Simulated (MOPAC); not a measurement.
# AM1 run of C3HF5O (SMILES FC(F)C1(F)OC1(F)F)

Aim: the adiabatic ionisation energy of C3HF5O at AM1, from 2 runs. 

The results are computed with MOPAC 23.2.5.

14 further runs of the same task are left out: 2 that didn't finish, 12 set aside as unsound or not needed.

**1. Starting point**

C3HF5O: 10 atoms, total charge 0, spin state singlet. SMILES: `FC(F)C1(F)OC1(F)F`. All atoms were displaced at random from a relaxed shape. The run starts from this shape.

Bond lengths: F1–C2 1.335 Å, C2–F3 1.375 Å, C2–C4 1.507 Å, C4–F5 1.353 Å, C4–O6 1.414 Å, C4–C7 1.473 Å, O6–C7 1.386 Å, C7–F8 1.304 Å, C7–F9 1.302 Å, C2–H10 1.098 Å. Some angles: F1–C2–F3 108.1°, F1–C2–C4 111.0°, F3–C2–C4 107.8°, C2–C4–F5 112.8°, C2–C4–O6 117.0°, C2–C4–C7 122.9°, F5–C4–O6 115.6°, F5–C4–C7 119.5°, O6–C4–C7 57.3°, C4–O6–C7 63.5°.

**2. A structure relaxation at AM1**

job.mop reads:

```
AM1 CYCLES=300 BONDS GNORM=0.02 DISP MULLIK AUX(PRECISION=6) THREADS=1

FC(F)C1(F)OC1(F)F
F      1.447413 1    -1.380763 1    -0.814511 1
C      1.187711 1    -0.134412 1    -0.413695 1
F      1.747864 1     0.731365 1    -1.323026 1
C     -0.296594 1     0.126129 1    -0.384566 1
F     -0.884316 1    -0.055183 1    -1.589705 1
O     -0.737352 1     1.253350 1     0.346901 1
C     -1.106384 1     0.011573 1     0.840897 1
F     -2.376628 1    -0.278963 1     0.780374 1
F     -0.608156 1    -0.364593 1     1.983867 1
H      1.655772 1     0.048469 1     0.562302 1
```

Run with:

```sh
$ mopac job.mop
```

job.out:

```text
MOPAC v23.2.5
AM1 CALCULATION RESULTS
[...]
 *  GNORM      - EXIT WHEN GRADIENT NORM DROPS BELOW 0.020
[...]
           Empirical Formula: C3 H O F5  =    10 atoms
      MOLECULAR POINT GROUP   :   C1
[...]
 CYCLE:     1 TIME:   0.000 TIME LEFT:  2.00D  GRAD.:   169.765 HEAT: -240.3279
[...]
 CYCLE:    59 TIME:   0.000 TIME LEFT:  2.00D  GRAD.:     0.025 HEAT: -252.3675
[...]
     SCF FIELD WAS ACHIEVED
[...]
                              SUM =       -252.36752 KCAL/MOL = FINAL HEAT OF FORMATION
          TOTAL ENERGY            =      -3143.50923 EV
          ELECTRONIC ENERGY       =     -10076.46794 EV
          CORE-CORE REPULSION     =       6932.95871 EV
          COSMO AREA              =        135.60 SQUARE ANGSTROMS
          COSMO VOLUME            =        126.83 CUBIC ANGSTROMS
          GRADIENT NORM           =          0.02523          =       0.00798 PER ATOM
          IONIZATION POTENTIAL    =         12.114380 EV
          HOMO LUMO ENERGIES (EV) =        -12.114 -0.433
          NO. OF FILLED LEVELS    =         27
          MOLECULAR WEIGHT        =        148.0323         POINT GROUP:  C1
[...]
                             CARTESIAN COORDINATES
   1    F        1.541501402    -1.385112658    -0.637539887
   2    C        1.220099762    -0.065815748    -0.437834210
   3    F        1.825535070     0.572675719    -1.489125995
   4    C       -0.318738079     0.150772749    -0.441492079
   5    F       -0.932009123     0.159376918    -1.640251331
   6    O       -0.783776271     1.234462688     0.387747262
   7    C       -1.133388000    -0.072707857     0.823254799
   8    F       -2.452295423    -0.321845979     0.842330502
   9    F       -0.592596935    -0.422540089     2.004551873
  10    H        1.620910932     0.306872827     0.553765849
           Empirical Formula: C3 H O F5  =    10 atoms
[...]
              NET ATOMIC CHARGES AND DIPOLE CONTRIBUTIONS
  ATOM NO.   TYPE          CHARGE      No. of ELECS.   s-Pop       p-Pop
    1          F          -0.145256        7.1453     1.92428     5.22098
    2          C           0.247802        3.7522     1.21791     2.53429
    3          F          -0.138163        7.1382     1.92394     5.21422
    4          C           0.105176        3.8948     1.24128     2.65355
    5          F          -0.075771        7.0758     1.91675     5.15902
    6          O          -0.266867        6.2669     1.92492     4.34195
    7          C           0.318577        3.6814     1.17716     2.50427
    8          F          -0.089166        7.0892     1.91693     5.17224
    9          F          -0.103343        7.1033     1.91759     5.18575
   10          H           0.147011        0.8530     0.85299
 DIPOLE           X         Y         Z       TOTAL
 POINT-CHG.     1.103    -0.603     1.084     1.660
 HYBRID        -0.312     0.131    -0.024     0.339
 SUM            0.791    -0.472     1.060     1.404
[...]
 * JOB ENDED NORMALLY *
[...]
```

Run time: 0.12 s. Hardware: 1 thread of Intel Xeon 6975P-C (Granite Rapids), shared host.

Steps, from the record of the run:

```
step  energy from the first frame kept (eV)  largest force (eV/Å)
   0                                 0.0000                3.4005
   3                                -0.3696                1.8132
   6                                -0.4839                0.7467
   9                                -0.5057                0.8508
  12                                -0.5141                0.2547
  15                                -0.5166                0.1354
  18                                -0.5191                0.0771
  21                                -0.5200                0.0425
  24                                -0.5203                0.0123
  27                                -0.5205                0.0153
  30                                -0.5208                0.0147
  33                                -0.5205                0.0509
  36                                -0.5211                0.0155
  39                                -0.5218                0.0884
  42                                -0.5221                0.0509
  45                                -0.5220                0.0585
  48                                -0.5221                0.0032
  51                                -0.5221                0.0020
  54                                -0.5221                0.0017
  57                                -0.5221                0.0005
  58                                -0.5221                0.0005
```

After the run. Bond lengths: F1–C2 1.372 Å, C2–F3 1.371 Å, C2–C4 1.554 Å, C4–F5 1.347 Å, C4–O6 1.442 Å, C4–C7 1.521 Å, O6–C7 1.421 Å, C7–F8 1.342 Å, C7–F9 1.345 Å, C2–H10 1.133 Å. Some angles: F1–C2–F3 103.5°, F1–C2–C4 111.4°, F3–C2–C4 111.8°, C2–C4–F5 117.0°, C2–C4–O6 115.0°, C2–C4–C7 120.5°, F5–C4–O6 111.1°, F5–C4–C7 119.8°, O6–C4–C7 57.3°, C4–O6–C7 64.2°.

**3. The doublet cation: a geometry optimisation at AM1**

mol.mop reads:

```
AM1 DISP DOUBLET GNORM=0.05 CHARGE=1 CYCLES=300 THREADS=1 AUX(PRECISION=6)
optimise of C3HF5O

F 1.541501 1 -1.385113 1 -0.637540 1
C 1.220100 1 -0.065816 1 -0.437834 1
F 1.825535 1 0.572676 1 -1.489126 1
C -0.318738 1 0.150773 1 -0.441492 1
F -0.932009 1 0.159377 1 -1.640251 1
O -0.783776 1 1.234463 1 0.387747 1
C -1.133388 1 -0.072708 1 0.823255 1
F -2.452295 1 -0.321846 1 0.842331 1
F -0.592597 1 -0.422540 1 2.004552 1
H 1.620911 1 0.306873 1 0.553766 1
```

Run with:

```sh
$ mopac mol.mop
```

mol.out:

```text
MOPAC v23.2.5
AM1 CALCULATION RESULTS
[...]
 *  GNORM      - EXIT WHEN GRADIENT NORM DROPS BELOW 0.050
[...]
           Empirical Formula: C3 H O F5  =    10 atoms
      MOLECULAR POINT GROUP   :   C1
[...]
 CYCLE:     1 TIME:   0.008 TIME LEFT:  2.00D  GRAD.:   209.675 HEAT:  19.70873
[...]
 CYCLE:   147 TIME:   0.000 TIME LEFT:  2.00D  GRAD.:     0.091 HEAT: -50.46078
[...]
     SCF FIELD WAS ACHIEVED
[...]
                              SUM =        -50.46078 KCAL/MOL = FINAL HEAT OF FORMATION
          TOTAL ENERGY            =      -3134.75372 EV
          ELECTRONIC ENERGY       =      -9830.14745 EV
          CORE-CORE REPULSION     =       6695.39372 EV
          COSMO AREA              =        141.01 SQUARE ANGSTROMS
          COSMO VOLUME            =        128.39 CUBIC ANGSTROMS
          GRADIENT NORM           =          0.09055          =       0.02863 PER ATOM
          IONIZATION POTENTIAL    =         15.797699 EV
          ALPHA SOMO LUMO (EV)    =        -15.798 -7.690
          BETA  SOMO LUMO (EV)    =        -17.469 -7.696
          NO. OF ALPHA ELECTRONS  =         27
          NO. OF BETA  ELECTRONS  =         26
          MOLECULAR WEIGHT        =        148.0323         POINT GROUP:  C1
[...]
              NET ATOMIC CHARGES AND DIPOLE CONTRIBUTIONS
  ATOM NO.   TYPE          CHARGE      No. of ELECS.   s-Pop       p-Pop
    1          F          -0.101777        7.1018     1.92355     5.17822
    2          C           0.307825        3.6922     1.21740     2.47477
    3          F          -0.107387        7.1074     1.92488     5.18251
    4          C           0.102227        3.8978     1.35230     2.54547
    5          F           0.009605        6.9904     1.90170     5.08869
    6          O          -0.114523        6.1145     1.85057     4.26395
    7          C           0.578481        3.4215     1.20356     2.21796
    8          F           0.040002        6.9600     1.90783     5.05217
    9          F           0.079514        6.9205     1.90679     5.01370
   10          H           0.206033        0.7940     0.79397
 DIPOLE           X         Y         Z       TOTAL
 POINT-CHG.    -1.518     1.481     1.779     2.768
 HYBRID        -1.081    -0.091     0.011     1.084
 SUM           -2.599     1.390     1.790     3.448
[...]
                    (S**2)  =    0.763445
[...]
 * JOB ENDED NORMALLY *
[...]
```

Run time: 0.36 s. Hardware: 1 thread of Intel Xeon 6975P-C (Granite Rapids), shared host.

The path in brief:

```
step  energy from the first frame kept (eV)  largest force (eV/Å)
   0                                 0.0000                6.1853
   6                                -1.5232                4.8895
  12                                -2.2978                1.8804
  18                                -2.4264                0.2087
  24                                -2.5078                0.6469
  30                                -2.7832                0.9246
  36                                -2.9791                0.1988
  42                                -2.9864                0.0491
  48                                -2.9920                0.1173
  54                                -3.0048                0.2499
  60                                -3.0205                0.0919
  66                                -3.0258                0.1406
  72                                -3.0308                0.0879
  78                                -3.0326                0.0878
  84                                -3.0337                0.0674
  90                                -3.0367                0.1390
  96                                -3.0395                0.0371
 102                                -3.0419                0.0811
 108                                -3.0424                0.0210
 114                                -3.0425                0.0263
 120                                -3.0428                0.0145
 126                                -3.0429                0.0332
 132                                -3.0429                0.0025
 138                                -3.0429                0.0040
 144                                -3.0428                0.0140
 146                                -3.0428                0.0021
```

After the run. Bond lengths: F1–C2 1.364 Å, C2–F3 1.367 Å, C2–C4 1.553 Å, C4–F5 1.300 Å, C4–O6 1.389 Å, O6–C7 1.315 Å, C7–F8 1.299 Å, C7–F9 1.296 Å, C2–H10 1.137 Å. Some angles: F1–C2–F3 104.6°, F1–C2–C4 110.8°, F3–C2–C4 110.7°, C2–C4–F5 126.5°, C2–C4–O6 117.0°, F5–C4–O6 114.2°, C4–O6–C7 128.1°, O6–C7–F8 124.9°, O6–C7–F9 115.9°, F8–C7–F9 119.0°.

**4. Results**

Level: AM1.

```
                                                               quantity            value
                                    run 1, AM1: total energy at the end    -115.52183 Eh
                                              run 1, AM1: dipole moment           1.40 D
                                                run 1, AM1: HOMO energy        -12.11 eV
                                                run 1, AM1: LUMO energy         -0.43 eV
                                              run 1, AM1: HOMO–LUMO gap         11.68 eV
                                          run 1, AM1: heat of formation  -252.4 kcal/mol
                                doublet cation: total energy at the end    -115.20007 Eh
                             doublet cation: HOMO energy (over α and β)        -15.80 eV
                             doublet cation: LUMO energy (over α and β)         -7.70 eV
                                      doublet cation: heat of formation   -50.5 kcal/mol
                                                   doublet cation: ⟨S²⟩            0.763
adiabatic ionisation energy (to the doublet cation, no zero-point term)         8.756 eV
```

What this shows: The adiabatic ionisation energy (to the doublet cation, no zero-point term) is 8.76 eV (202 kcal/mol). The second species lost a bond as it relaxed, so this leads to another structure. The optimisation (run 1, AM1) took 58 steps and changed the energy by -0.522 eV. The optimisation (doublet cation) took 146 steps and changed the energy by -3.043 eV. Bonds broke or formed on the way.
